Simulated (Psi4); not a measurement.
# One shape, several levels: [GaH2F2]− (SMILES [F][GaH2-][F])

Aim: a comparison of 4 runs (HF/3-21G, DSD-PBEP86/def2-SVPD, HSE06/def2-SVPD, TPSSh/def2-SVPD) of [GaH2F2]−. 

The results are computed with Psi4 1.11.

### Step 1. The structure to begin with

[GaH2F2]−: 5 atoms, total charge -1, spin state singlet. As SMILES, `[F][GaH2-][F]`. The Ga2–F3 distance was set to 3.233 Å, away from the relaxed value. At this shape a bond of the SMILES string is far longer than usual.

Bond lengths: F1–Ga2 1.795 Å, Ga2–H4 1.555 Å, Ga2–H5 1.555 Å. Angles: F1–Ga2–H4 107.9°, F1–Ga2–H5 107.9°, H4–Ga2–H5 117.1°.

### Step 2. Energy and forces at HF/3-21G (run 1)

Input file f2gah2.json:

```json
{
  "schema_name": "qcschema_input",
  "schema_version": 1,
  "molecule": {
    "schema_name": "qcschema_molecule",
    "schema_version": 2,
    "symbols": ["F", "Ga", "F", "H", "H"],
    "geometry": [1.22961077, -2.97555142, 3.75830243, 1.88033797, -2.03607407, 0.56458969, -2.05513385, 2.38564695, -0.94820788, 1.35540984, -4.34225804, -1.17887163, 4.5862557, -0.89267639, 0.49363048],
    "molecular_charge": -1,
    "molecular_multiplicity": 1,
    "fix_symmetry": "c1",
    "fix_com": true,
    "fix_orientation": true
  },
  "driver": "gradient",
  "model": {
    "method": "hf",
    "basis": "3-21G"
  },
  "keywords": {
    "puream": true,
    "e_convergence": 1e-09,
    "d_convergence": 1e-08,
    "scf_type": "pk",
    "scf_properties": ["MAYER_INDICES", "DIPOLE", "LOWDIN_CHARGES"]
  }
}
```

Run with:

```
$ psi4 --qcschema f2gah2.json -n 1 --memory 1600MB
```

stdout:

```text
[...]
  Running in c1 symmetry.
[...]
  Nuclear repulsion =  165.427734831926671
[...]
  Multiplicity = 1
[...]
  Nalpha       = 26
  Nbeta        = 26
[...]
    Number of basis functions: 44
[...]
   @RHF iter   1: -2112.35095657144529   -5.06993e+00   1.91485e-02 DIIS/ADIIS
[...]
   @RHF iter  12: -2112.76444763233985   -8.18545e-12   6.34647e-09 DIIS
[...]
    Orbital Energies [Eh]
    ---------------------
    Doubly Occupied:
       1A   -376.288541     2A    -47.818007     3A    -42.077783
       4A    -42.076200     5A    -42.076093     6A    -25.891527
       7A    -25.649610     8A     -6.207896     9A     -4.284821
      10A     -4.281891    11A     -4.281033    12A     -1.300039
      13A     -1.050145    14A     -0.965669    15A     -0.965618
      16A     -0.964328    17A     -0.961059    18A     -0.958722
      19A     -0.462273    20A     -0.393880    21A     -0.383729
      22A     -0.346925    23A     -0.268539    24A     -0.163312
      25A     -0.163178    26A     -0.128932
[...]
  @RHF Final Energy: -2112.76444763233985
   => Energetics <=
    Nuclear Repulsion Energy =            165.4277348319266707
    One-Electron Energy =               -3295.5648632293796254
    Two-Electron Energy =                1017.3726807651130457
    Total Energy =                      -2112.7644476323403069
[...]
 Multipole Moments:
 ------------------------------------------------------------------------------------
     Multipole            Electronic (a.u.)      Nuclear  (a.u.)        Total (a.u.)
 ------------------------------------------------------------------------------------
 L = 1.  Multiply by 2.5417464519 to convert [e a0] to [Debye]
 Dipole X            :        -56.0937112           56.8024349            0.7087237
 Dipole Y            :         73.2143301          -73.6623708           -0.4480408
 Dipole Z            :        -42.5536442           42.1078902           -0.4457540
 Magnitude           :                                                    0.9495928
[...]
  -Total Gradient:
     Atom            X                  Y                   Z
    ------   -----------------  -----------------  -----------------
       1        0.000225043880    -0.018115267265     0.036903472799
       2        0.014962372447     0.008590518422    -0.046686100967
       3       -0.022998339623     0.025589470343    -0.008316590092
       4        0.011663602955     0.000253451005     0.013074507610
       5       -0.003852679498    -0.016318172801     0.005024710652
[...]
```

The result, in JSON:

```text
{
 "driver": "gradient",
 "model": {
  "method": "hf",
  "basis": "3-21G"
 },
 "success": true,
 "return_result": [0.00022504388032405093, -0.01811526726539061, 0.03690347279942896, 0.014962372447146557, 0.008590518422247256, -0.04668610096725913, -0.022998339623171507, 0.025589470342847725, -0.00831659009216302, 0.011663602955051103, 0.0002534510047881161, 0.0130745076095609, -0.0038526794977376266, -0.016318172800821096, 0.005024710651881158],
 "properties": {
  "calcinfo_nbasis": 44,
  "calcinfo_nmo": 44,
  "calcinfo_nalpha": 26,
  "calcinfo_nbeta": 26,
  "calcinfo_natom": 5,
  "nuclear_repulsion_energy": 165.42773483192667,
  "return_energy": -2112.76444763234,
  "return_gradient": [0.00022504388032405093, -0.01811526726539061, 0.03690347279942896, 0.014962372447146557, 0.008590518422247256, -0.04668610096725913, -0.022998339623171507, 0.025589470342847725, -0.00831659009216302, 0.011663602955051103, 0.0002534510047881161, 0.0130745076095609, -0.0038526794977376266, -0.016318172800821096, 0.005024710651881158],
  "scf_one_electron_energy": -3295.5648632293796,
  "scf_two_electron_energy": 1017.372680765113,
  "scf_dipole_moment": [0.7087237029803788, -0.44804077891885186, -0.44575396717237226],
  "scf_total_energy": -2112.76444763234,
  "scf_total_gradient": [0.00022504388032405093, -0.01811526726539061, 0.03690347279942896, 0.014962372447146557, 0.008590518422247256, -0.04668610096725913, -0.022998339623171507, 0.025589470342847725, -0.00831659009216302, 0.011663602955051103, 0.0002534510047881161, 0.0130745076095609, -0.0038526794977376266, -0.016318172800821096, 0.005024710651881158],
  "scf_iterations": 12
 }
}
```

Run time: 2.2 s. Hardware: 1 thread of Intel Xeon Platinum 8375C at 2.90GHz (Ice Lake), shared host; peak memory 0.2 GiB.

### Step 3. The energy at DSD-PBEP86/def2-SVPD (density fitting for correlation) (run 2)

Input file job.json:

```json
{
  "schema_name": "qcschema_input",
  "schema_version": 1,
  "molecule": {
    "schema_name": "qcschema_molecule",
    "schema_version": 2,
    "symbols": ["F", "Ga", "F", "H", "H"],
    "geometry": [1.22961077, -2.97555142, 3.75830243, 1.88033797, -2.03607407, 0.56458969, -2.05513385, 2.38564695, -0.94820788, 1.35540984, -4.34225804, -1.17887163, 4.5862557, -0.89267639, 0.49363048],
    "molecular_charge": -1,
    "molecular_multiplicity": 1,
    "fix_symmetry": "c1"
  },
  "driver": "energy",
  "model": {
    "method": "dsd-pbep86",
    "basis": "def2-SVPD"
  },
  "keywords": {
    "puream": true,
    "e_convergence": 1e-09,
    "d_convergence": 1e-08,
    "scf_type": "pk",
    "dft_radial_points": 99,
    "dft_spherical_points": 590,
    "num_frozen_docc": 11
  }
}
```

Run with:

```
$ psi4 --qcschema job.json -n 1 --memory 1600MB
```

stdout:

```text
[...]
  Running in c1 symmetry.
[...]
  Nuclear repulsion =  165.427734831926671
[...]
  Multiplicity = 1
[...]
  Nalpha       = 26
  Nbeta        = 26
[...]
    Number of basis functions: 100
[...]
   @RKS iter   1: -2122.38600590229498   -3.24726e+00   2.41476e-02 ADIIS/DIIS
[...]
   @RKS iter  12: -2123.94734216184816   -1.86446e-11   5.13815e-09 DIIS
[...]
    Orbital Energies [Eh]
    ---------------------
    Doubly Occupied:
       1A   -376.482957     2A    -47.251489     3A    -41.734577
       4A    -41.731790     5A    -41.731326     6A    -25.531888
       7A    -25.352278     8A     -5.970532     9A     -4.133478
      10A     -4.128168    11A     -4.126301    12A     -1.209622
      13A     -0.990639    14A     -0.960680    15A     -0.958510
      16A     -0.957618    17A     -0.953338    18A     -0.950656
      19A     -0.453267    20A     -0.383915    21A     -0.377541
      22A     -0.339918    23A     -0.253248    24A     -0.185020
      25A     -0.184992    26A     -0.183037
[...]
  @RKS Final Energy: -2123.94734216184816
   => Energetics <=
    Nuclear Repulsion Energy =            165.4277348319266707
    One-Electron Energy =               -3304.3582116020179456
    Two-Electron Energy =                1042.4784895323202818
    DFT Exchange-Correlation Energy =     -27.4953549240766897
    Empirical Dispersion Energy =           0.0000000000000000
    VV10 Nonlocal Energy =                  0.0000000000000000
    Total Energy =                      -2123.9473421618481552
[...]
 Multipole Moments:
 ------------------------------------------------------------------------------------
     Multipole            Electronic (a.u.)      Nuclear  (a.u.)        Total (a.u.)
 ------------------------------------------------------------------------------------
 L = 1.  Multiply by 2.5417464519 to convert [e a0] to [Debye]
 Dipole X            :          1.6548756            0.6668180            2.3216936
 Dipole Y            :         -2.1719800           -0.2458017           -2.4177817
 Dipole Z            :          1.2792788           -0.7805308            0.4987481
 Magnitude           :                                                    3.3889053
[...]
```

The result, in JSON:

```text
{
 "driver": "energy",
 "model": {
  "method": "dsd-pbep86",
  "basis": "def2-SVPD"
 },
 "success": true,
 "return_result": -2124.2893957183305,
 "properties": {
  "calcinfo_nbasis": 100,
  "calcinfo_nmo": 100,
  "calcinfo_nalpha": 26,
  "calcinfo_nbeta": 26,
  "calcinfo_natom": 5,
  "nuclear_repulsion_energy": 165.42773483192667,
  "return_energy": -2124.2893957183305,
  "scf_one_electron_energy": -3304.358211602018,
  "scf_two_electron_energy": 1042.4784895323203,
  "scf_xc_energy": -27.49535492407669,
  "scf_dipole_moment": [2.321693594055618, -2.4177816675847326, 0.4987480532465334],
  "scf_total_energy": -2123.947342161848,
  "scf_iterations": 12
 }
}
```

It took 23 s on 1 thread of Intel Xeon Platinum 8375C at 2.90GHz (Ice Lake), shared host; peak memory 0.75 GiB.

### Step 4. The energy at HSE06/def2-SVPD (run 3)

Input file input.json:

```json
{
 "schema_name": "qcschema_input",
 "schema_version": 1,
 "molecule": {
  "schema_name": "qcschema_molecule",
  "schema_version": 2,
  "symbols": ["F", "Ga", "F", "H", "H"],
  "geometry": [1.22961077, -2.97555142, 3.75830243, 1.88033797, -2.03607407, 0.56458969, -2.05513385, 2.38564695, -0.94820788, 1.35540984, -4.34225804, -1.17887163, 4.5862557, -0.89267639, 0.49363048],
  "molecular_charge": -1,
  "molecular_multiplicity": 1,
  "fix_symmetry": "c1"
 },
 "driver": "energy",
 "model": {
  "method": "hse06",
  "basis": "def2-SVPD"
 },
 "keywords": {
  "puream": true,
  "e_convergence": 1e-09,
  "d_convergence": 1e-08,
  "scf_type": "pk",
  "dft_radial_points": 99,
  "dft_spherical_points": 590,
  "scf_properties": ["LOWDIN_CHARGES", "MAYER_INDICES", "MULLIKEN_CHARGES"]
 }
}
```

Run with:

```
$ psi4 --qcschema input.json -n 1 --memory 1600MB
```

stdout:

```text
[...]
  Running in c1 symmetry.
[...]
  Nuclear repulsion =  165.427734831926671
[...]
  Multiplicity = 1
[...]
  Nalpha       = 26
  Nbeta        = 26
[...]
    Number of basis functions: 100
[...]
   @RKS iter   1: -2123.08622328102911   -2.08470e+00   2.62404e-02 ADIIS/DIIS
[...]
   @RKS iter  13: -2124.98140218329581   -8.18545e-12   4.47057e-09 DIIS
[...]
  @RKS Final Energy: -2124.98140218329581
   => Energetics <=
    Nuclear Repulsion Energy =            165.4277348319266707
    One-Electron Energy =               -3303.5573493869933372
    Two-Electron Energy =                1086.8079169239106250
    DFT Exchange-Correlation Energy =     -73.6597045521398854
    Empirical Dispersion Energy =           0.0000000000000000
    VV10 Nonlocal Energy =                  0.0000000000000000
    Total Energy =                      -2124.9814021832958133
[...]
 Multipole Moments:
 ------------------------------------------------------------------------------------
     Multipole            Electronic (a.u.)      Nuclear  (a.u.)        Total (a.u.)
 ------------------------------------------------------------------------------------
 L = 1.  Multiply by 2.5417464519 to convert [e a0] to [Debye]
 Dipole X            :          1.5091757            0.6668180            2.1759938
 Dipole Y            :         -2.0299294           -0.2458017           -2.2757310
 Dipole Z            :          1.2679962           -0.7805308            0.4874655
 Magnitude           :                                                    3.1861455
[...]
  Mulliken Charges: (a.u.)
   Center  Symbol    Alpha    Beta     Spin     Total
       1     F     4.79953  4.79953  0.00000 -0.59906
       2    GA    15.24378 15.24378  0.00000  0.51243
       3     F     4.94948  4.94948  0.00000 -0.89895
       4     H     0.50360  0.50360  0.00000 -0.00720
       5     H     0.50361  0.50361  0.00000 -0.00722
   Total alpha = 26.00000, Total beta = 26.00000, Total charge = -1.00000
  Lowdin Charges: (a.u.)
   Center  Symbol    Alpha    Beta     Spin     Total
       1     F     4.79118  4.79118  0.00000 -0.58237
[...]
```

The result, in JSON:

```text
{
 "driver": "energy",
 "model": {
  "method": "hse06",
  "basis": "def2-SVPD"
 },
 "success": true,
 "return_result": -2124.981402183296,
 "properties": {
  "calcinfo_nbasis": 100,
  "calcinfo_nmo": 100,
  "calcinfo_nalpha": 26,
  "calcinfo_nbeta": 26,
  "calcinfo_natom": 5,
  "nuclear_repulsion_energy": 165.42773483192667,
  "return_energy": -2124.981402183296,
  "scf_one_electron_energy": -3303.5573493869933,
  "scf_two_electron_energy": 1086.8079169239106,
  "scf_xc_energy": -73.65970455213989,
  "scf_dipole_moment": [2.1759937512193623, -2.275731040755209, 0.4874654718997071],
  "scf_total_energy": -2124.981402183296,
  "scf_iterations": 13
 }
}
```

It took 38 s on 1 thread of Intel Xeon Platinum 8375C at 2.90GHz (Ice Lake), shared host; peak memory 0.84 GiB.

### Step 5. A single-point energy at TPSSh/def2-SVPD (run 4)

Input file run.py:

```python
import psi4

psi4.set_memory(1600000000)
psi4.set_num_threads(1)
psi4.core.set_output_file('f2gah2.out', False)

geom = psi4.geometry("""
-1 1
F      1.22961077    -2.97555142     3.75830243
Ga     1.88033797    -2.03607407     0.56458969
F     -2.05513385     2.38564695    -0.94820788
H      1.35540984    -4.34225804    -1.17887163
H      4.58625570    -0.89267639     0.49363048
units bohr
symmetry c1
no_reorient
no_com
""")

psi4.set_options({
    'puream': True,
    'e_convergence': 1e-09,
    'd_convergence': 1e-08,
    'scf_type': 'pk',
    'dft_radial_points': 99,
    'dft_spherical_points': 590,
})

energy_value = psi4.energy('tpssh/def2-SVPD')
print(f'total energy {energy_value:.8f} hartree = {energy_value * 27.211386:.5f} eV')
for k, v in sorted(psi4.core.scalar_variables().items()):
    print(f'{k:45s} {v:18.10f}')
```

Run with:

```
$ python run.py
```

f2gah2.out:

```text
[...]
  Running in c1 symmetry.
[...]
  Nuclear repulsion =  165.427734831926671
[...]
  Multiplicity = 1
[...]
  Nalpha       = 26
  Nbeta        = 26
[...]
    Number of basis functions: 100
[...]
   @RKS iter   1: -2123.41845331522836   -1.84433e+00   2.66955e-02 ADIIS/DIIS
[...]
   @RKS iter  14: -2125.39056620028805   -1.36424e-12   2.35042e-09 DIIS
[...]
    Orbital Energies [Eh]
    ---------------------
    Doubly Occupied:
       1A   -372.128028     2A    -45.583690     3A    -40.321584
       4A    -40.318530     5A    -40.317983     6A    -24.413794
       7A    -24.262284     8A     -5.303109     9A     -3.588447
      10A     -3.581783    11A     -3.578972    12A     -0.924065
      13A     -0.734908    14A     -0.651267    15A     -0.649576
      16A     -0.648524    17A     -0.644390    18A     -0.642460
      19A     -0.305717    20A     -0.214601    21A     -0.213794
      22A     -0.201052    23A     -0.144710    24A     -0.051169
      25A     -0.042503    26A     -0.042446
[...]
  @RKS Final Energy: -2125.39056620028805
   => Energetics <=
    Nuclear Repulsion Energy =            165.4277348319266707
    One-Electron Energy =               -3303.2808864992880444
    Two-Electron Energy =                1099.8698451859002034
    DFT Exchange-Correlation Energy =     -87.4072597188265235
    Empirical Dispersion Energy =           0.0000000000000000
    VV10 Nonlocal Energy =                  0.0000000000000000
    Total Energy =                      -2125.3905662002880490
[...]
 Multipole Moments:
 ------------------------------------------------------------------------------------
     Multipole            Electronic (a.u.)      Nuclear  (a.u.)        Total (a.u.)
 ------------------------------------------------------------------------------------
 L = 1.  Multiply by 2.5417464519 to convert [e a0] to [Debye]
 Dipole X            :        -55.8144960           56.8024349            0.9879389
 Dipole Y            :         72.9018402          -73.6623708           -0.7605307
 Dipole Z            :        -42.4485982           42.1078902           -0.3407080
 Magnitude           :                                                    1.2924829
[...]
```

The script printed:

```text
total energy -2125.39056620 hartree = -57834.82310 eV
CURRENT ENERGY                                  -2125.3905662003
CURRENT REFERENCE ENERGY                        -2125.3905662003
DD SOLVATION ENERGY                                 0.0000000000
DFT FUNCTIONAL TOTAL ENERGY                     -2125.3905662003
DFT TOTAL ENERGY                                -2125.3905662003
DFT VV10 ENERGY                                     0.0000000000
DFT XC ENERGY                                     -87.4072597188
GRID ELECTRONS ALPHA                               25.9999994874
GRID ELECTRONS BETA                                25.9999994874
GRID ELECTRONS TOTAL                               51.9999989748
NUCLEAR REPULSION ENERGY                          165.4277348319
ONE-ELECTRON ENERGY                             -3303.2808864993
PCM POLARIZATION ENERGY                             0.0000000000
PE ENERGY                                           0.0000000000
SCF ITERATION ENERGY                            -2125.3905662003
SCF ITERATIONS                                     14.0000000000
SCF TOTAL ENERGY                                -2125.3905662003
TWO-ELECTRON ENERGY                              1099.8698451859
XC GRID RADIAL POINTS                              99.0000000000
XC GRID SPHERICAL POINTS                          590.0000000000
XC GRID TOTAL POINTS                           283660.0000000000
```

Run time: 42 s. Hardware: 1 thread of Intel Xeon Platinum 8375C at 2.90GHz (Ice Lake), shared host; peak memory 0.75 GiB.

### Step 6. All runs side by side

| run | level | task | frozen core orbitals | energy (Eh) | HOMO energy (eV) | LUMO energy (eV) | HOMO–LUMO gap (eV) | wall time |
| --- | --- | --- | --- | --- | --- | --- | --- | --- |
| 1 | HF/3-21G | gradient | 0 | -2112.764448 | -3.51 | 6.21 | 9.71 | 2.2 s |
| 2 | DSD-PBEP86/def2-SVPD (density fitting for correlation) | energy | 11 | -2124.289396 | -4.98 | 3.96 | 8.94 | 23 s |
| 3 | HSE06/def2-SVPD | energy | 0 | -2124.981402 | -1.72 | 1.78 | 3.50 | 38 s |
| 4 | TPSSh/def2-SVPD | energy | 0 | -2125.390566 | -1.16 | 1.90 | 3.05 | 42 s |

### Step 7. Summary of results

```
                                                    quantity           value
                                         run 4: total energy  -2125.39057 Eh
                                          run 4: HOMO energy        -1.16 eV
                                          run 4: LUMO energy         1.90 eV
run 4: HOMO–LUMO gap (to an unbound level, set by the basis)         3.05 eV
```

The HOMO–LUMO gap runs from 3.05 eV (TPSSh/def2-SVPD) to 9.71 eV (HF/3-21G). The two ends differ in method and basis. The empty levels of an anion lie above zero and hang on the basis. Totals of different functionals can't be ranked against each other. All runs together took 1.8 min, the longest 42 s.
